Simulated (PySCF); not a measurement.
**CaSi (triplet) with other numerical set-ups**

Which parts of the numerical set-up matter for CaSi (triplet)? Each run edits the base script.

The runs use PySCF 2.14.0; each script names its method and basis.

3 further runs of the same task are left out: 3 that didn't finish.

### 1 The starting structure

CaSi (triplet): 2 atoms, charge 0, spin multiplicity 3.

Bond lengths: Ca1–Si2 2.705 Å.

### 2 The run that the others are compared with

Contents of input.py:

```python
from pyscf import gto, dft

mol = gto.M(
    atom='Ca 0 0 0; Si 0 0 2.705',
    basis='def2-svp',
    charge=0,
    spin=2,
    verbose=3,
)
mf = dft.UKS(mol, xc='tpss')
mf = mf.density_fit(auxbasis='def2-universal-jkfit')
mf.kernel()
mf.analyze()
print('orbital energies (hartree):', [e[max(0, n-3):n+3].round(4) for e, n in zip(mf.mo_energy, mol.nelec)])
```

Launch:

```sh
> OMP_NUM_THREADS=1 python input.py
```

The log of this run is left out.

Base result: E(SCF) = -966.841395 Eh, ⟨S²⟩ = 2.334, μ = 4.61 D.

⟨S²⟩ = 2.33 against 2.00 for a pure state: the determinant is spin-contaminated. The bond length is a typed value, not an optimised one. The triplet is typed in the script; nothing here shows that it is the ground state.

### 3 Cc-pvdz

Edit 1 changes basis set: def2-svp → cc-pvdz.

Edit input.py of step 2 so:

```diff
@@ -4,3 +4,3 @@
     atom='Ca 0 0 0; Si 0 0 2.705',
-    basis='def2-svp',
+    basis='cc-pvdz',
     charge=0,
```

Launch:

```sh
> OMP_NUM_THREADS=1 python input.py
```

Log:

```text
converged SCF energy = -967.026083960991  <S^2> = 2.3260826  2S+1 = 3.2100359
**** MO energy ****
                             alpha | beta                alpha | beta
MO #1   energy= -144.722842315624  | -144.722935844812  occ= 1 | 1
MO #2   energy= -65.6675808797253  | -65.6624015203855  occ= 1 | 1
MO #3   energy= -15.1487397208818  | -15.1481734425878  occ= 1 | 1
MO #4   energy= -12.2967702039791  | -12.2963803172178  occ= 1 | 1
MO #5   energy= -12.2967702039791  | -12.2963803172178  occ= 1 | 1
MO #6   energy= -12.2966406095915  | -12.2958622961231  occ= 1 | 1
MO #7   energy= -5.08645956531729  | -5.08084921818375  occ= 1 | 1
MO #8   energy= -3.4633208933934   | -3.45506050890305  occ= 1 | 1
MO #9   energy= -3.46332089339338  | -3.45506050890302  occ= 1 | 1
MO #10  energy= -3.46133123102425  | -3.45498383488867  occ= 1 | 1
MO #11  energy= -1.72644289650466  | -1.72281147407653  occ= 1 | 1
MO #12  energy= -1.02969207612042  | -1.02688600515886  occ= 1 | 1
MO #13  energy= -1.0296920761204   | -1.02688600515886  occ= 1 | 1
MO #14  energy= -1.02488556571262  | -1.01897086293872  occ= 1 | 1
MO #15  energy= -0.389111936938067 | -0.320850512014712 occ= 1 | 1
MO #16  energy= -0.166200996673481 | -0.141974173814145 occ= 1 | 1
MO #17  energy= -0.15453278674679  | -0.0952970310117251 occ= 1 | 0
MO #18  energy= -0.154532786746789 | -0.0947082422619787 occ= 1 | 0
MO #19  energy= -0.100467929656184 | -0.0947082422619782 occ= 0 | 0
MO #20  energy= -0.0533361010512557 | -0.0622336830528122 occ= 0 | 0
MO #21  energy= -0.0533359426089728 | -0.0622336830528106 occ= 0 | 0
MO #22  energy= -0.0531925050453978 | -0.0585784866988736 occ= 0 | 0
MO #23  energy= -0.0508224177430112 | -0.0537020304243521 occ= 0 | 0
MO #24  energy= -0.0508224177430097 | -0.0537018622557898 occ= 0 | 0
MO #25  energy= -0.0197745072175641 | 0.00505016559174194 occ= 0 | 0
MO #26  energy= -0.0197745072175621 | 0.00505016559174366 occ= 0 | 0
MO #27  energy= 0.0311616661125801 | 0.0427799094557852 occ= 0 | 0
MO #28  energy= 0.0585382092825971 | 0.0476855493338229 occ= 0 | 0
MO #29  energy= 0.0886392159484186 | 0.0881395454332252 occ= 0 | 0
MO #30  energy= 0.0886392159484238 | 0.0881395454332294 occ= 0 | 0
MO #31  energy= 0.0929435259673633 | 0.094521355549725  occ= 0 | 0
MO #32  energy= 0.0929439740097778 | 0.0945218553851783 occ= 0 | 0
MO #33  energy= 0.104532505181597  | 0.108984389026285  occ= 0 | 0
MO #34  energy= 0.104707897804244  | 0.116020782934746  occ= 0 | 0
MO #35  energy= 0.104707897804251  | 0.116020782934752  occ= 0 | 0
MO #36  energy= 0.157649067207821  | 0.180225721536982  occ= 0 | 0
MO #37  energy= 0.341757035317662  | 0.382167621292677  occ= 0 | 0
MO #38  energy= 0.341757035317693  | 0.387440747978034  occ= 0 | 0
MO #39  energy= 0.349099510491915  | 0.387440747978042  occ= 0 | 0
MO #40  energy= 0.354355253123753  | 0.431156635265959  occ= 0 | 0
MO #41  energy= 0.35436091599835   | 0.431171871684143  occ= 0 | 0
MO #42  energy= 0.408659714654955  | 0.451208119334765  occ= 0 | 0
MO #43  energy= 0.427041101632878  | 0.477582573525499  occ= 0 | 0
MO #44  energy= 0.427041101632899  | 0.477582573525502  occ= 0 | 0
MO #45  energy= 0.626575527228775  | 0.665274741478647  occ= 0 | 0

To work with the spin densities directly, `use mulliken_meta_spin()` only printing them here.

 ** Mulliken spin pop alpha/beta on meta-lowdin orthogonal AOs **
 ** Mulliken Spin Density (per atom)  **
spin density of  0 Ca =     -0.29126
spin density of  1 Si =      2.29126
 ** Mulliken pop alpha/beta on meta-lowdin orthogonal AOs **
 ** Mulliken atomic charges   ( Nelec_alpha | Nelec_beta ) **
charge of  0Ca =      0.69982  (     9.50446      9.79572 )
charge of  1Si =     -0.69982  (     8.49554      6.20428 )
Dipole moment(X, Y, Z, Debye): -0.00000, -0.00000, -4.24519
orbital energies (hartree): [array([-0.1662, -0.1545, -0.1545, -0.1005, -0.0533, -0.0533]), array([-1.019 , -0.3209, -0.142 , -0.0953, -0.0947, -0.0947])]
```

It took 7.2 s on 1 thread of Arm Neoverse V1, shared host.

Result: E(SCF) = -967.026084 Eh (-5.0256 eV from the base), ⟨S²⟩ = 2.326, μ = 4.25 D.

### 4 Ano-rcc-vdzp (X2C on)

Edit 2 changes basis set: def2-svp → ano-rcc-vdzp; spin-free X2C: off → on.

Edit input.py of step 2 so:

```diff
@@ -4,3 +4,3 @@
     atom='Ca 0 0 0; Si 0 0 2.705',
-    basis='def2-svp',
+    basis='ano-rcc-vdzp',
     charge=0,
@@ -10,2 +10,3 @@
 mf = dft.UKS(mol, xc='tpss')
+mf = mf.sfx2c1e()
 mf = mf.density_fit(auxbasis='def2-universal-jkfit')
```

Launch:

```sh
> OMP_NUM_THREADS=1 python input.py
```

Log:

```text
converged SCF energy = -970.514666038002  <S^2> = 2.3739194  2S+1 = 3.2397033
**** MO energy ****
                             alpha | beta                alpha | beta
MO #1   energy= -145.47030526682   | -145.470352128719  occ= 1 | 1
MO #2   energy= -65.8136169433473  | -65.8079530800567  occ= 1 | 1
MO #3   energy= -15.3209232413781  | -15.3209405877009  occ= 1 | 1
MO #4   energy= -12.3451830119608  | -12.3451487702959  occ= 1 | 1
MO #5   energy= -12.3449772893539  | -12.3448736381757  occ= 1 | 1
MO #6   energy= -12.3449772893036  | -12.3448736381255  occ= 1 | 1
MO #7   energy= -5.10806889131797  | -5.10198290121505  occ= 1 | 1
MO #8   energy= -3.45917330687755  | -3.45214701204335  occ= 1 | 1
MO #9   energy= -3.45917330687573  | -3.45022826120324  occ= 1 | 1
MO #10  energy= -3.45901178325232  | -3.45022826120101  occ= 1 | 1
MO #11  energy= -1.77727599892581  | -1.77690623784165  occ= 1 | 1
MO #12  energy= -1.06144196970448  | -1.06134903251885  occ= 1 | 1
MO #13  energy= -1.06144196966529  | -1.06134903247923  occ= 1 | 1
MO #14  energy= -1.05983799585363  | -1.05944753546838  occ= 1 | 1
MO #15  energy= -0.395159149226813 | -0.321887440471743 occ= 1 | 1
MO #16  energy= -0.172400317545854 | -0.155126668044753 occ= 1 | 1
MO #17  energy= -0.150584288487532 | -0.0939601374062162 occ= 1 | 0
MO #18  energy= -0.150584288460537 | -0.0885050306944449 occ= 1 | 0
MO #19  energy= -0.103686357120168 | -0.0885050306712691 occ= 0 | 0
MO #20  energy= -0.0335774872857569 | -0.0317351977442672 occ= 0 | 0
MO #21  energy= -0.0335774872633777 | -0.0317351977276397 occ= 0 | 0
MO #22  energy= -0.020588421158651 | -0.021745137872223 occ= 0 | 0
MO #23  energy= 0.0560831628073546 | 0.0569387908644281 occ= 0 | 0
MO #24  energy= 0.130985960775489  | 0.143185261908009  occ= 0 | 0
MO #25  energy= 0.130985960786741  | 0.143185261919796  occ= 0 | 0
MO #26  energy= 0.145084009403968  | 0.151501815910635  occ= 0 | 0
MO #27  energy= 0.15028368515926   | 0.151502188699811  occ= 0 | 0
MO #28  energy= 0.150284017389356  | 0.166634306961826  occ= 0 | 0
MO #29  energy= 0.23496189440676   | 0.270319157241781  occ= 0 | 0
MO #30  energy= 0.243853587411093  | 0.299593538625832  occ= 0 | 0
MO #31  energy= 0.243856989974911  | 0.299593538667163  occ= 0 | 0
MO #32  energy= 0.250236111453719  | 0.307653397427702  occ= 0 | 0
MO #33  energy= 0.250236111497312  | 0.32324998943798   occ= 0 | 0
MO #34  energy= 0.27551932695969   | 0.323253285610784  occ= 0 | 0
MO #35  energy= 0.316515057697975  | 0.362244989114135  occ= 0 | 0
MO #36  energy= 0.316515057719187  | 0.362244989144373  occ= 0 | 0
MO #37  energy= 0.469990642330374  | 0.504320841861608  occ= 0 | 0
MO #38  energy= 0.69981402543947   | 0.699841870832977  occ= 0 | 0
MO #39  energy= 0.69981402560963   | 0.699841871003039  occ= 0 | 0
MO #40  energy= 0.949950169074488  | 0.960810057854168  occ= 0 | 0

To work with the spin densities directly, `use mulliken_meta_spin()` only printing them here.

 ** Mulliken spin pop alpha/beta on meta-lowdin orthogonal AOs **
 ** Mulliken Spin Density (per atom)  **
spin density of  0 Ca =     -0.46778
spin density of  1 Si =      2.46778
 ** Mulliken pop alpha/beta on meta-lowdin orthogonal AOs **
 ** Mulliken atomic charges   ( Nelec_alpha | Nelec_beta ) **
charge of  0Ca =      0.75544  (     9.38839      9.85617 )
charge of  1Si =     -0.75544  (     8.61161      6.14383 )
Dipole moment(X, Y, Z, Debye):  0.00000, -0.00000, -4.61276
orbital energies (hartree): [array([-0.1724, -0.1506, -0.1506, -0.1037, -0.0336, -0.0336]), array([-1.0594, -0.3219, -0.1551, -0.094 , -0.0885, -0.0885])]
```

It took 7.5 s on 1 thread of Arm Neoverse V1, shared host.

Outcome: E(SCF) = -970.514666 Eh, ⟨S²⟩ = 2.374, μ = 4.61 D.

⟨S²⟩ = 2.37 against 2.00 for a pure state: the determinant is spin-contaminated.

### 5 Spin-free X2C on

Edit 3 changes spin-free X2C: off → on.

Edit input.py of step 2 so:

```diff
@@ -10,2 +10,3 @@
 mf = dft.UKS(mol, xc='tpss')
+mf = mf.sfx2c1e()
 mf = mf.density_fit(auxbasis='def2-universal-jkfit')
```

Launch:

```sh
> OMP_NUM_THREADS=1 python input.py
```

Log:

```text
converged SCF energy = -969.867716426263  <S^2> = 2.3298901  2S+1 = 3.2124073
**** MO energy ****
                             alpha | beta                alpha | beta
MO #1   energy= -145.503397636468  | -145.503521148331  occ= 1 | 1
MO #2   energy= -65.8199744573325  | -65.8146359353208  occ= 1 | 1
MO #3   energy= -15.3237843177198  | -15.3233839511837  occ= 1 | 1
MO #4   energy= -12.3629463103672  | -12.3626045323095  occ= 1 | 1
MO #5   energy= -12.3628870306011  | -12.3626045323055  occ= 1 | 1
MO #6   energy= -12.3628870305971  | -12.362382591639   occ= 1 | 1
MO #7   energy= -5.10990163889444  | -5.10444696691423  occ= 1 | 1
MO #8   energy= -3.4646707383469   | -3.45686639172184  occ= 1 | 1
MO #9   energy= -3.46467073832476  | -3.45643318651007  occ= 1 | 1
MO #10  energy= -3.46314565699369  | -3.45643318648738  occ= 1 | 1
MO #11  energy= -1.7471403587464   | -1.74423373530945  occ= 1 | 1
MO #12  energy= -1.03666903687586  | -1.03442123555382  occ= 1 | 1
MO #13  energy= -1.03666903686995  | -1.03442123554852  occ= 1 | 1
MO #14  energy= -1.03223653705275  | -1.0273959962143   occ= 1 | 1
MO #15  energy= -0.386186399227839 | -0.316911997868133 occ= 1 | 1
MO #16  energy= -0.164615651228659 | -0.141423829327756 occ= 1 | 1
MO #17  energy= -0.151239564913033 | -0.0919000034368558 occ= 1 | 0
MO #18  energy= -0.151239564907701 | -0.0886389539974866 occ= 1 | 0
MO #19  energy= -0.097540760070318 | -0.0886389539925643 occ= 0 | 0
MO #20  energy= -0.0439007938560612 | -0.050610461666876 occ= 0 | 0
MO #21  energy= -0.0439005483033963 | -0.0467864990282767 occ= 0 | 0
MO #22  energy= -0.0400240958100494 | -0.0467864990215901 occ= 0 | 0
MO #23  energy= -0.036251245456563 | -0.0446197430103128 occ= 0 | 0
MO #24  energy= -0.03625124544845  | -0.0446195511828423 occ= 0 | 0
MO #25  energy= 0.000986771628803662 | 0.0226508833470678 occ= 0 | 0
MO #26  energy= 0.00098677163878175 | 0.0226508833548046 occ= 0 | 0
MO #27  energy= 0.0304615239502113 | 0.0235011549883259 occ= 0 | 0
MO #28  energy= 0.113992439920063  | 0.128480260122041  occ= 0 | 0
MO #29  energy= 0.145914894388308  | 0.147084542231351  occ= 0 | 0
MO #30  energy= 0.145914938030166  | 0.147085248978135  occ= 0 | 0
MO #31  energy= 0.158605010450969  | 0.169129801141543  occ= 0 | 0
MO #32  energy= 0.158605010468129  | 0.16912980115752   occ= 0 | 0
MO #33  energy= 0.200128859002877  | 0.215673856204045  occ= 0 | 0
MO #34  energy= 0.233519969325247  | 0.263225581312742  occ= 0 | 0
MO #35  energy= 0.416525282980828  | 0.468861415329688  occ= 0 | 0
MO #36  energy= 0.4165252829871    | 0.468861415335471  occ= 0 | 0
MO #37  energy= 0.434591692709051  | 0.476641574029548  occ= 0 | 0
MO #38  energy= 0.450209755706699  | 0.535187020882875  occ= 0 | 0
MO #39  energy= 0.450224434794256  | 0.535202792288192  occ= 0 | 0
MO #40  energy= 0.522421325683076  | 0.579827032543557  occ= 0 | 0
MO #41  energy= 0.522421325695358  | 0.579827032557122  occ= 0 | 0
MO #42  energy= 0.693054127473968  | 0.737657015602358  occ= 0 | 0

To work with the spin densities directly, `use mulliken_meta_spin()` only printing them here.

 ** Mulliken spin pop alpha/beta on meta-lowdin orthogonal AOs **
 ** Mulliken Spin Density (per atom)  **
spin density of  0 Ca =     -0.31054
spin density of  1 Si =      2.31054
 ** Mulliken pop alpha/beta on meta-lowdin orthogonal AOs **
 ** Mulliken atomic charges   ( Nelec_alpha | Nelec_beta ) **
charge of  0Ca =      0.69969  (     9.49489      9.80542 )
charge of  1Si =     -0.69969  (     8.50511      6.19458 )
Dipole moment(X, Y, Z, Debye): -0.00000,  0.00000, -4.56271
orbital energies (hartree): [array([-0.1646, -0.1512, -0.1512, -0.0975, -0.0439, -0.0439]), array([-1.0274, -0.3169, -0.1414, -0.0919, -0.0886, -0.0886])]
```

Wall time 6.4 s (1 thread of Arm Neoverse V1, shared host).

Result: E(SCF) = -969.867716 Eh (-82.3504 eV from the base), ⟨S²⟩ = 2.330, μ = 4.56 D.

### 6 All runs together

```
                  run  E(SCF) (hartree)  from base (eV)  gap, α spin (eV)  SCF dipole (D)  functions
                 base       -966.841395               0              1.47            4.61         42
              cc-pvdz       -967.026084         -5.0256              1.47            4.25         45
ano-rcc-vdzp (X2C on)       -970.514666  not comparable              1.28            4.61         40
     spin-free X2C on       -969.867716        -82.3504              1.46            4.56         42
```

Wall time on 1 thread of Arm Neoverse V1, shared host, start-up included: base 6.3 s; cc-pvdz 7.2 s; ano-rcc-vdzp (X2C on) 7.5 s; spin-free X2C on 6.4 s.

What this shows: Of the runs whose energies can be compared, “spin-free X2C on” moves the SCF energy most (-82.350 eV). cc-pvdz (45 functions) gives an energy 5.03 eV lower than def2-svp (42). Scalar relativity lowers the total energy by 82.35 eV, nearly all of it in the inner shells; a basis contracted without relativity catches only part of it.
